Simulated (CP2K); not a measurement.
# ZrCl4 (zirconium tetrachloride): GFN2-xTB

Aim: the energy change on altering one bond length of ZrCl4 (zirconium tetrachloride) at GFN2-xTB, from 2 runs. 

The results are computed with CP2K 2026.2.

5 further runs of the same task are left out: 2 that didn't finish, 3 set aside as unsound or not needed.

## (1) The structure to begin with

ZrCl4 has 5 atoms, charge 0, and is taken as a singlet. As SMILES, `Cl[Zr](Cl)(Cl)Cl`. The shape is that of a PBE0-D4/def2-TZVP optimisation.

Bond lengths: Cl1–Zr2 2.316 Å, Zr2–Cl3 2.316 Å, Zr2–Cl4 2.316 Å, Zr2–Cl5 2.316 Å. Angles: Cl1–Zr2–Cl3 109.5°, Cl1–Zr2–Cl4 109.5°, Cl1–Zr2–Cl5 109.5°, Cl3–Zr2–Cl4 109.5°, Cl3–Zr2–Cl5 109.5°, Cl4–Zr2–Cl5 109.5°.

## (2) A single-point energy at GFN2-xTB

molecule.xyz reads:

```xyz
5

Cl    -0.109970    -0.230800     2.301810
Zr     0.000020     0.000000    -0.000020
Cl     1.545400    -1.499220    -0.853260
Cl    -2.081750    -0.430080    -0.919260
Cl     0.646280     2.160110    -0.529270
```

gas.inp reads:

```
&FORCE_EVAL
 METHOD QUICKSTEP
 &DFT
  &QS
   METHOD XTB
   EPS_DEFAULT 1.0E-10
   &XTB
    GFN_TYPE TBLITE
    &TBLITE
     METHOD GFN2
    &END
    CHECK_ATOMIC_CHARGES F
   &END
  &END
  &POISSON
   PERIODIC NONE
   POISSON_SOLVER ANALYTIC
  &END
  &SCF
   SCF_GUESS ATOMIC
   EPS_SCF 1.0E-07
   MAX_SCF 150
   ADDED_MOS 2
   &DIAGONALIZATION
    ALGORITHM STANDARD
   &END
   &MIXING
    METHOD DIRECT_P_MIXING
    ALPHA 0.4
   &END
   &SMEAR ON
    METHOD FERMI_DIRAC
    ELECTRONIC_TEMPERATURE [K] 300
   &END
  &END
  &PRINT
   &MOMENTS
    PERIODIC F
    REFERENCE COM
    MAX_MOMENT 1
   &END
   &MO ON
    ENERGIES T
    OCCUPATION_NUMBERS T
    NDIGITS 6
    &EACH
     QS_SCF 0
    &END
    ADD_LAST NUMERIC
   &END
   &HIRSHFELD OFF
   &END
  &END
 &END
 &SUBSYS
  &CELL
   ABC 13.6 13.7 13.2
   PERIODIC NONE
  &END
  &TOPOLOGY
   COORD_FILE_NAME molecule.xyz
   COORD_FILE_FORMAT XYZ
   &CENTER_COORDINATES
   &END
  &END
 &END
&END

&GLOBAL
 PROJECT_NAME gas
 RUN_TYPE ENERGY
 PRINT_LEVEL MEDIUM
&END
```

Launch:

```sh
$ OMP_NUM_THREADS=1 cp2k.psmp gas.inp > gas.out
```

What it wrote:

```text
CP2K| version string:                                       CP2K version 2026.2
[...]
 GLOBAL| Method name                                                        CP2K
[...]
 GLOBAL| Run type                                                         ENERGY
[...]
                             - Atoms:                                          5
[...]
                             - Spherical basis functions:                     45
[...]
 Number of electrons:                                                         32
[...]
  *** SCF run converged in    22 steps ***
[...]
  Fermi energy:                                                -0.39867779671982
[...]
 TB_DIPOLE| Moment [Debye]         -0.00000876      -0.00000110      -0.00004763
 TB_DIPOLE| Derivative [a.u.]       0.00000000       0.00000000       0.00000000
[...]
 ENERGY| Total FORCE_EVAL ( QS ) energy [hartree]            -20.009116194545317
[...]
```

Wall time 0.25 s (1 thread of Arm Neoverse V2, shared host).

## (3) The distorted shape, same level

molecule.xyz reads:

```xyz
5

Cl     0.202322    -0.166283     2.439708
Zr     0.312312     0.064517     0.137878
Cl     1.857692    -1.434703    -0.715362
Cl    -2.081750    -0.430080    -0.919260
Cl     0.958572     2.224627    -0.391372
```

gas.inp reads:

```
&GLOBAL
    PROJECT_NAME gas
    RUN_TYPE ENERGY
    PRINT_LEVEL MEDIUM
&END

&FORCE_EVAL
    METHOD Quickstep
    &DFT
        &QS
            METHOD XTB
            EPS_DEFAULT 1.0E-10
            &XTB
                GFN_TYPE TBLITE
                &TBLITE
                    METHOD GFN2
                &END
                CHECK_ATOMIC_CHARGES F
            &END
        &END
        &POISSON
            PERIODIC NONE
            POISSON_SOLVER ANALYTIC
        &END
        &SCF
            SCF_GUESS ATOMIC
            EPS_SCF 1.0E-07
            MAX_SCF 150
            ADDED_MOS 2
            &DIAGONALIZATION
                ALGORITHM STANDARD
            &END
            &MIXING
                METHOD DIRECT_P_MIXING
                ALPHA 0.4
            &END
            &SMEAR ON
                METHOD FERMI_DIRAC
                ELECTRONIC_TEMPERATURE [K] 300
            &END
        &END
        &PRINT
            &MOMENTS
                PERIODIC F
                REFERENCE COM
                MAX_MOMENT 1
            &END
            &MO ON
                ENERGIES T
                OCCUPATION_NUMBERS T
                NDIGITS 6
                &EACH
                    QS_SCF 0
                &END
                ADD_LAST NUMERIC
            &END
            &HIRSHFELD OFF
            &END
        &END
    &END
    &SUBSYS
        &CELL
            ABC 13.9 13.7 13.4
            PERIODIC NONE
        &END
        &TOPOLOGY
            COORD_FILE_NAME molecule.xyz
            COORD_FILE_FORMAT XYZ
            &CENTER_COORDINATES
            &END
        &END
    &END
&END
```

Launch:

```sh
$ OMP_NUM_THREADS=1 cp2k.psmp -i gas.inp -o gas.out
```

What it wrote:

```text
CP2K| version string:                                       CP2K version 2026.2
[...]
 GLOBAL| Method name                                                        CP2K
[...]
 GLOBAL| Run type                                                         ENERGY
[...]
                             - Atoms:                                          5
[...]
                             - Spherical basis functions:                     45
[...]
 Number of electrons:                                                         32
[...]
  *** SCF run converged in    28 steps ***
[...]
  Fermi energy:                                                -0.40920316665631
[...]
 TB_DIPOLE| Moment [Debye]          1.27500310       0.26340864       0.56296390
 TB_DIPOLE| Derivative [a.u.]       0.00000000       0.00000000       0.00000000
[...]
 ENERGY| Total FORCE_EVAL ( QS ) energy [hartree]            -19.976292588931393
[...]
```

Wall time 0.24 s (1 thread of Arm Neoverse V2, shared host).

## (4) Outcome

Level: GFN2-xTB.

| quantity | value |
| --- | --- |
| first shape: total energy | -20.00912 Eh |
| first shape: dipole moment (from atomic charges alone) | 0.00 D |
| first shape: HOMO energy | -12.71 eV |
| first shape: LUMO energy | -9.95 eV |
| first shape: HOMO–LUMO gap | 2.76 eV |
| first shape: dispersion energy | -13.57 kJ/mol |
| distorted shape: total energy | -19.97629 Eh |
| distorted shape: dipole moment (from atomic charges alone) | 1.42 D |
| distorted shape: HOMO energy | -12.18 eV |
| distorted shape: LUMO energy | -10.24 eV |
| distorted shape: HOMO–LUMO gap | 1.94 eV |
| distorted shape: dispersion energy | -12.83 kJ/mol |
| energy change with the Zr2–Cl4 bond stretched from 2.316 to 2.663 Å | 0.893 eV |

What this shows: With the Zr2–Cl4 bond stretched from 2.316 to 2.663 Å the energy rises by 0.89 eV (86.2 kJ/mol). The first shape isn't relaxed at this level, so the change isn't measured from a minimum. The dipole (distorted shape) comes from point charges on the atoms alone, without atomic dipoles, so it is partial.
